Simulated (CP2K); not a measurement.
**B97-D/TZVP-MOLOPT-PBE-GTH (core potential, ngrids 5) run of C8H6BF3Se (SMILES CC#CB1C=CC=C(C(F)(F)F)[Se]1)**

Aim: the vertical electron affinity of C8H6BF3Se at B97-D/TZVP-MOLOPT-PBE-GTH (core potential, ngrids 5), from 2 runs. 

The calculation is run with CP2K 2026.2.

## 1. The structure to begin with

C8H6BF3Se: 19 atoms, total charge 0, spin state singlet. As SMILES, `CC#CB1C=CC=C(C(F)(F)F)[Se]1`. The shape comes from GFN2-xTB, which is rough for such elements, and wasn't checked as a minimum.

Some bond lengths: C1–C2 1.442 Å, C2–C3 1.209 Å, C3–B4 1.500 Å, B4–C5 1.523 Å, C5–C6 1.360 Å, C6–C7 1.420 Å, C7–C8 1.357 Å, C8–C9 1.496 Å, C9–F10 1.342 Å, C9–F11 1.348 Å, C9–F12 1.342 Å, B4–Se13 1.927 Å, C8–Se13 1.864 Å, C1–H14 1.090 Å, C1–H15 1.091 Å, C1–H16 1.090 Å. Some angles: C1–C2–C3 179.8°, C2–C3–B4 179.1°, C3–B4–C5 122.2°, C3–B4–Se13 118.5°, C5–B4–Se13 119.3°, B4–C5–C6 125.5°, C5–C6–C7 125.0°, C6–C7–C8 125.4°, C7–C8–C9 119.0°, C7–C8–Se13 126.4°.

## 2. The charge distribution at B97-D/TZVP-MOLOPT-PBE-GTH (core potential, ngrids 5)

molecule.pdb reads:

```
HETATM    1 C    MOL A   1      -4.691   0.540   0.007  1.00  0.00           C
HETATM    2 C    MOL A   1      -3.266   0.318  -0.005  1.00  0.00           C
HETATM    3 C    MOL A   1      -2.071   0.132  -0.011  1.00  0.00           C
HETATM    4 B    MOL A   1      -0.592  -0.121  -0.016  1.00  0.00           B
HETATM    5 C    MOL A   1      -0.009  -1.528  -0.007  1.00  0.00           C
HETATM    6 C    MOL A   1       1.316  -1.834  -0.003  1.00  0.00           C
HETATM    7 C    MOL A   1       2.371  -0.884  -0.010  1.00  0.00           C
HETATM    8 C    MOL A   1       2.216   0.464  -0.031  1.00  0.00           C
HETATM    9 C    MOL A   1       3.433   1.334   0.001  1.00  0.00           C
HETATM   10 F    MOL A   1       4.453   0.840  -0.718  1.00  0.00           F
HETATM   11 F    MOL A   1       3.908   1.497   1.252  1.00  0.00           F
HETATM   12 F    MOL A   1       3.194   2.568  -0.470  1.00  0.00           F
HETATM   13 Se   MOL A   1       0.600   1.393  -0.033  1.00  0.00          SE
HETATM   14 H    MOL A   1      -4.931   1.478  -0.494  1.00  0.00           H
HETATM   15 H    MOL A   1      -5.044   0.592   1.038  1.00  0.00           H
HETATM   16 H    MOL A   1      -5.204  -0.278  -0.499  1.00  0.00           H
HETATM   17 H    MOL A   1      -0.692  -2.369  -0.001  1.00  0.00           H
HETATM   18 H    MOL A   1       1.627  -2.871   0.007  1.00  0.00           H
HETATM   19 H    MOL A   1       3.383  -1.271  -0.005  1.00  0.00           H
END
```

molecule.inp reads:

```
&FORCE_EVAL
  METHOD Quickstep
  &DFT
    BASIS_SET_FILE_NAME BASIS_MOLOPT_UZH
    POTENTIAL_FILE_NAME POTENTIAL_UZH
    &QS
      METHOD GAPW
      EPS_DEFAULT 1.0E-10
    &END QS
    &MGRID
      CUTOFF 250
      REL_CUTOFF 50
      NGRIDS 5
    &END MGRID
    &POISSON
      PERIODIC NONE
      POISSON_SOLVER MULTIPOLE
    &END POISSON
    &SCF
      SCF_GUESS ATOMIC
      EPS_SCF 5.0E-07
      MAX_SCF 40
      &OT
        MINIMIZER DIIS
        PRECONDITIONER FULL_ALL
      &END OT
      &OUTER_SCF
        EPS_SCF 5.0E-07
        MAX_SCF 8
      &END OUTER_SCF
    &END SCF
    &XC
      &XC_FUNCTIONAL
        &GGA_XC_B97_D
        &END GGA_XC_B97_D
      &END XC_FUNCTIONAL
    &END XC
    &LOCALIZE
      METHOD JACOBI
      OPERATOR BERRY
      EPS_LOCALIZATION 1.0E-5
      &PRINT
        &WANNIER_CENTERS
          IONS+CENTERS T
          FILENAME =centres.xyz
        &END WANNIER_CENTERS
        &WANNIER_SPREADS
          FILENAME =spreads.txt
        &END WANNIER_SPREADS
      &END PRINT
    &END LOCALIZE
    &PRINT
      &MOMENTS
        PERIODIC F
        REFERENCE COM
        MAX_MOMENT 2
      &END MOMENTS
      &MO_CUBES
        NLUMO 3
        NHOMO -1
        WRITE_CUBE F
      &END MO_CUBES
      &HIRSHFELD OFF
      &END HIRSHFELD
      &E_DENSITY_CUBE
        STRIDE 2 2 2
      &END E_DENSITY_CUBE
      &ELF_CUBE
        STRIDE 2 2 2
      &END ELF_CUBE
      &V_HARTREE_CUBE
        STRIDE 2 2 2
      &END V_HARTREE_CUBE
      &OVERLAP_CONDITION ON
      &END OVERLAP_CONDITION
    &END PRINT
  &END DFT
  &SUBSYS
    &CELL
      ABC 19.7 15.4 12
      PERIODIC NONE
    &END CELL
    &TOPOLOGY
      COORD_FILE_NAME molecule.pdb
      COORD_FILE_FORMAT PDB
      CONN_FILE_FORMAT OFF
      &CENTER_COORDINATES
      &END CENTER_COORDINATES
    &END TOPOLOGY
    &KIND C
      BASIS_SET TZVP-MOLOPT-PBE-GTH-q4
      POTENTIAL GTH-PBE-q4
    &END KIND
    &KIND B
      BASIS_SET TZVP-MOLOPT-PBE-GTH-q3
      POTENTIAL GTH-PBE-q3
    &END KIND
    &KIND F
      BASIS_SET TZVP-MOLOPT-PBE-GTH-q7
      POTENTIAL GTH-PBE-q7
    &END KIND
    &KIND Se
      BASIS_SET TZVP-MOLOPT-PBE-GTH-q6
      POTENTIAL GTH-PBE-q6
    &END KIND
    &KIND H
      BASIS_SET TZVP-MOLOPT-PBE-GTH-q1
      POTENTIAL GTH-PBE-q1
    &END KIND
  &END SUBSYS
  &PRINT
    &FORCES ON
    &END FORCES
  &END PRINT
&END FORCE_EVAL

&GLOBAL
  PROJECT molecule
  RUN_TYPE ENERGY_FORCE
  PRINT_LEVEL MEDIUM
&END GLOBAL
```

The run is started by

```console
$ OMP_NUM_THREADS=4 cp2k.psmp molecule.inp > molecule.out
```

The program printed:

```text
CP2K| version string:                                       CP2K version 2026.2
 CP2K| Input file name                                              molecule.inp

 GLOBAL| Basis set file name                                    BASIS_MOLOPT_UZH
 GLOBAL| Potential file name                                       POTENTIAL_UZH
 GLOBAL| Coordinate file name                                       molecule.pdb
 GLOBAL| Method name                                                        CP2K
 GLOBAL| Project name                                                   molecule
 GLOBAL| Run type                                                   ENERGY_FORCE
 GLOBAL| FFT library                                                       FFTW3
 GLOBAL| Diagonalization library                                       ScaLAPACK
 GLOBAL| Global print level                                               MEDIUM
 GLOBAL| Total number of message passing processes                             1
 GLOBAL| Number of threads for this process                                    4
 GLOBAL| CPU model name                                 Intel(R) Xeon(R) 6975P-C

 CELL| Volume [angstrom^3]:                                          3640.560000
 CELL| Vector a [angstrom]:      19.700     0.000     0.000   |a| =    19.700000
 CELL| Vector b [angstrom]:       0.000    15.400     0.000   |b| =    15.400000
 CELL| Vector c [angstrom]:       0.000     0.000    12.000   |c| =    12.000000
 CELL| Angle (b,c), alpha [degree]:                                    90.000000
 CELL| Angle (a,c), beta  [degree]:                                    90.000000
 CELL| Angle (a,b), gamma [degree]:                                    90.000000
 CELL| Numerically orthorhombic:                                             YES
 CELL| Periodicity                                                          NONE

 PW_GRID| Information for grid number                                          1
 PW_GRID| Cutoff [a.u.]                                                      8.2
 PW_GRID| spherical cutoff:                                                   NO
 PW_GRID|   Bounds   1              0      49                Points:          50
 PW_GRID|   Bounds   2              0      49                Points:          50
 PW_GRID|   Bounds   3              0      49                Points:          50
 PW_GRID| Volume element (a.u.^3)  0.1965         Volume (a.u.^3)     24567.7169
 PW_GRID| Grid span                                                    HALFSPACE

 DFT| Spin restricted Kohn-Sham (RKS) calculation                            RKS
 DFT| Multiplicity                                                             1
 DFT| Number of spin states                                                    1
 DFT| Charge                                                                   0
 DFT| Self-interaction correction (SIC)                                       NO
 DFT| Cutoffs: density                                              1.000000E-10
 DFT|          gradient                                             1.000000E-10
 DFT|          tau                                                  1.000000E-10
 DFT|          cutoff_smoothing_range                               0.000000E+00
 DFT| XC density smoothing                                                  NONE
 DFT| XC derivatives                                                          PW

 FUNCTIONAL| GGA_XC_B97_D:
 FUNCTIONAL| {scale=1.000, spin-unpolarized}

[... 266 lines left out ...]
  Decoupling Energy:                                               0.0008128882
[... 3 lines left out ...]
  Decoupling Energy:                                               0.0020450764
[... 3 lines left out ...]
  Decoupling Energy:                                               0.0004125872
[... 3 lines left out ...]
  Decoupling Energy:                                               0.0001182346
[... 3 lines left out ...]
  Decoupling Energy:                                               0.0000796936
[... 3 lines left out ...]
  Decoupling Energy:                                               0.0000629749
[... 3 lines left out ...]
  Decoupling Energy:                                               0.0000619467
[... 3 lines left out ...]
  Decoupling Energy:                                               0.0000624275
[... 3 lines left out ...]
  Decoupling Energy:                                               0.0000600548
[... 3 lines left out ...]
  Decoupling Energy:                                               0.0000605787
[... 3 lines left out ...]
  Decoupling Energy:                                               0.0000613256
[... 3 lines left out ...]
  Decoupling Energy:                                               0.0000627723
[... 3 lines left out ...]
  Decoupling Energy:                                               0.0000625794
[... 3 lines left out ...]
  Decoupling Energy:                                               0.0000631742
[... 3 lines left out ...]
  Decoupling Energy:                                               0.0000634949
[... 3 lines left out ...]
  Decoupling Energy:                                               0.0000639129
[... 3 lines left out ...]
  Decoupling Energy:                                               0.0000638389
[... 3 lines left out ...]
  Decoupling Energy:                                               0.0000638720
[... 3 lines left out ...]
  Decoupling Energy:                                               0.0000638079
[... 3 lines left out ...]
  Decoupling Energy:                                               0.0000637640
[... 15 lines left out ...]
  Core Hamiltonian energy:                                     97.89739596891800
[... 1 line left out ...]
  Exchange-correlation energy:                                -30.05465133259243
[... 6 lines left out ...]
  outer SCF iter =    1 RMS gradient =   0.37E-04 energy =       -134.4071583830
[... 14 lines left out ...]
  Decoupling Energy:                                               0.0000635658
[... 3 lines left out ...]
  Decoupling Energy:                                               0.0000635385
[... 3 lines left out ...]
  Decoupling Energy:                                               0.0000627874
[... 3 lines left out ...]
  Decoupling Energy:                                               0.0000627875
[... 13 lines left out ...]
  Core Hamiltonian energy:                                     97.89696400360495
[... 1 line left out ...]
  Exchange-correlation energy:                                -30.05468581874965
[... 1 line left out ...]
  GAPW| Exc from hard and soft atomic rho1:                    -3.64707799164878
  GAPW| local Eh = 1 center integrals:                        -29.35133375184379

  Total energy:                                              -134.40717247565098

  outer SCF iter =    2 RMS gradient =   0.22E-06 energy =       -134.4071724757
  outer SCF loop converged in   2 iterations or   47 steps

 The electron density is written in Cube    file format to the file:

 molecule-ELECTRON_DENSITY-1_0.cube

 Soft electronic charge (R-space) :      -64.6425621401
 Hard electronic charge (R-space) :       -3.3574407126
 Total electronic charge (R-space):      -68.0000028527

 !-----------------------------------------------------------------------------!
                     Mulliken Population Analysis

 #  Atom  Element  Kind  Atomic population                           Net charge
       1     C        1          4.184077                             -0.184077
       2     C        1          4.044340                             -0.044340
       3     C        1          4.138252                             -0.138252
[... 15 lines of this table left out ...]
      19     H        5          0.910075                              0.089925
 # Total charge                             68.000000                  0.000000

 !-----------------------------------------------------------------------------!

 ELECTRIC/MAGNETIC MOMENTS
  Reference Point [Bohr]             21.15417577     16.20078381     10.81690681
  Charges
    Electronic=    -68.00000000    Core=    68.00000000    Total=     0.00000000
  Dipoles are based on the traditional operator.
  Dipole moment [Debye]
    X= -0.2823504E+01 Y= -0.1707174E+01 Z= -0.3854951E-01  Total=      3.2997127
  Quadrupole moment [Debye*Angstrom]
                XX= -0.67306289E+02         XY= -0.47427500E+01         XZ= -0.36524020E+00
                YY= -0.75147158E+02         YZ= -0.13617997E+00         ZZ= -0.82849740E+02

  Eigenvalues of the occupied subspace spin            1
 ---------------------------------------------
      -1.22574450     -1.13840356     -1.13281170     -0.78936240
      -0.72205418     -0.71998705     -0.68193389     -0.64597135
      -0.63921807     -0.57930883     -0.54992064     -0.54150189
[... 5 lines of this table left out ...]
      -0.23321349     -0.21831938
 Fermi Energy [eV] :   -5.940772

 LOCALIZE| The spread relative to a set of orbitals is computed
 LOCALIZE| Orbitals to be localized: All orbitals
 LOCALIZE| If fractional occupation, fully occupied MOs are those
           within occupation tolerance of       0.00000001
 LOCALIZE| Spread defined by the Berry phase operator
 LOCALIZE| Optimal unitary transformation generated by Jacobi algorithm

 LOCALIZATION| Computing localization properties for OCCUPIED ORBITALS. Spin:  1
    Spread Functional     sum_in -w_i ln(|z_in|^2)    sum_in w_i(1-|z_in|^2)
                          sum_in w_i(1-|z_in|^2)/n
    Initial Spread (Berry) :               713.1482443864      552.3684662194
                                            16.2461313594
    Localization by iterative Jacobi rotation
   Iteration:    100         Tolerance:  0.1088E+00        Time:   0.002
   Iteration:    200         Tolerance:  0.1020E-01        Time:   0.002
   Iteration:    300         Tolerance:  0.5927E-03        Time:   0.003
   Iteration:    400         Tolerance:  0.3344E-04        Time:   0.002
    Localization  for spin   1 converged in    442 iterations
    Spread Functional     sum_in -w_i ln(|z_in|^2)    sum_in w_i(1-|z_in|^2)
                          sum_in w_i(1-|z_in|^2)/n
    Total Spread (Berry) :                  91.3338265016       88.8995968149
                                             2.6146940240

  Using OT eigensolver for additional unoccupied orbitals spin            1
  Lowest Eigenvalues of the unoccupied subspace spin            1
 -----------------------------------------------------
 WARNING : did not converge in ot_eigensolver
 number of iterations          299  exceeded maximum
 current gradient / target gradient   1.2701598562369609E-004  /    1.0000000000000001E-005
      -0.10923485     -0.06693910     -0.01896492

 HOMO - LUMO gap [eV] :    2.968341

 *** WARNING in qs_scf_post_gpw.F:1989 :: ELF not implemented for GAPW ***
 *** calculations!                                                     ***

  Decoupling Energy:                                               0.0000627894

 ENERGY| Total FORCE_EVAL ( QS ) energy [hartree]           -134.407172475668006

 FORCES| Atomic forces [hartree/bohr]
 FORCES|   Atom     x               y               z               |f|
 FORCES|      1  2.82412118E-03 -7.11931662E-04 -1.51614618E-04   2.91641803E-03
 FORCES|      2 -8.04710963E-03  1.87319588E-03 -9.20493696E-05   8.26276644E-03
 FORCES|      3  1.41291328E-02  1.57979290E-03 -2.18048386E-04   1.42188496E-02
[... 16 lines of this table left out ...]
 FORCES| Sum    -8.24586870E-05 -8.62412638E-04  2.41543100E-04
 FORCES| Total atomic force                                       8.99387604E-04

 MEMORY| Estimated peak process memory [MiB]                                1655

 -------------------------------------------------------------------------------
 ----                             MULTIGRID INFO                            ----
 -------------------------------------------------------------------------------
 count for grid        1:          71956          cutoff [a.u.]          125.00
 count for grid        2:          31631          cutoff [a.u.]           41.67
 count for grid        3:          15211          cutoff [a.u.]           13.89
 count for grid        4:           1163          cutoff [a.u.]            4.63
 count for grid        5:              0          cutoff [a.u.]            1.54
 total gridlevel count  :         119961

 -------------------------------------------------------------------------------
 -                                                                             -
 -                                T I M I N G                                  -
 -                                                                             -
 -------------------------------------------------------------------------------
 SUBROUTINE                       CALLS  ASD         SELF TIME        TOTAL TIME
                                MAXIMUM       AVERAGE  MAXIMUM  AVERAGE  MAXIMUM
 CP2K                                 1  1.0    0.176    0.176   72.400   72.400
 qs_forces                            1  2.0    0.000    0.000   71.626   71.626
 qs_energies                          1  3.0    0.000    0.000   70.449   70.449
 scf_env_do_scf                       1  4.0    0.000    0.000   66.840   66.840
 scf_env_do_scf_inner_loop           47  5.0    0.004    0.004   64.347   64.347
 rebuild_ks_matrix                   48  6.9    0.000    0.000   57.113   57.113
 qs_ks_build_kohn_sham_matrix        48  7.9    0.010    0.010   57.113   57.113
 qs_ks_update_qs_env                 49  6.0    0.001    0.001   55.965   55.965
 fft_wrap_pw1pw2                    961 11.2    0.012    0.012   46.787   46.787
 fft_wrap_pw1pw2_130                577 12.7   10.827   10.827   45.850   45.850
[... 4 lines of this table left out ...]
 xc_pw_divergence                    48 10.9    0.002    0.002   16.975   16.975
 -------------------------------------------------------------------------------

 -------------------------------------------------------------------------------
```

It also wrote spreads.txt:

```text
34
1_0
     1      1.41106710      1.39053328
     2      1.42907517      1.41319805
     3      1.41025408      1.39280900
     4      1.47187190      1.45480194
     5      2.62503073      2.57137640
     6      2.34169281      2.29668334
     7      4.17643669      4.03705735
     8      3.63819405      3.54215023
     9      4.19404555      4.06390256
    10      1.42106348      1.40535513
    11      1.45867545      1.43955952
    12      1.49525419      1.47062866
    13      4.00971551      3.88409417
    14      2.24479172      2.20694184
    15      2.43422808      2.38786927
    16      2.22810241      2.19006806
    17      1.41184995      1.39538376
    18      1.42323444      1.40255048
    19      2.46571899      2.41797452
    20      3.36683521      3.28537171
    21      2.69328270      2.62619088
    22      2.62992435      2.57421499
    23      1.40549122      1.38801251
    24      1.45635420      1.44056276
    25      2.17302846      2.13753267
    26      1.48510560      1.46794133
    27      2.74494267      2.68504618
    28      4.22437474      4.09231279
    29      2.42828116      2.38417754
    30      4.12440984      3.99713125
    31      4.08949423      3.95680667
    32      3.97812236      3.85460754
    33      3.44648936      3.36129865
    34      7.79738811      7.28545176
 Total    91.3338265016   88.8995968149
```

Wall time 74 s (4 threads of Intel Xeon 6975P-C (Granite Rapids), shared host); peak memory 1.7 GiB.

Atomic charges (e):

```csv
atom,Mulliken
C1,-0.184
C2,-0.044
C3,-0.138
B4,+0.131
C5,-0.144
C6,-0.041
C7,-0.052
C8,+0.069
C9,+0.473
F10,-0.208
F11,-0.205
F12,-0.207
Se13,+0.060
H14,+0.083
H15,+0.085
H16,+0.083
H17,+0.075
H18,+0.075
H19,+0.090
```

(Part 1 of 2 ends here.)
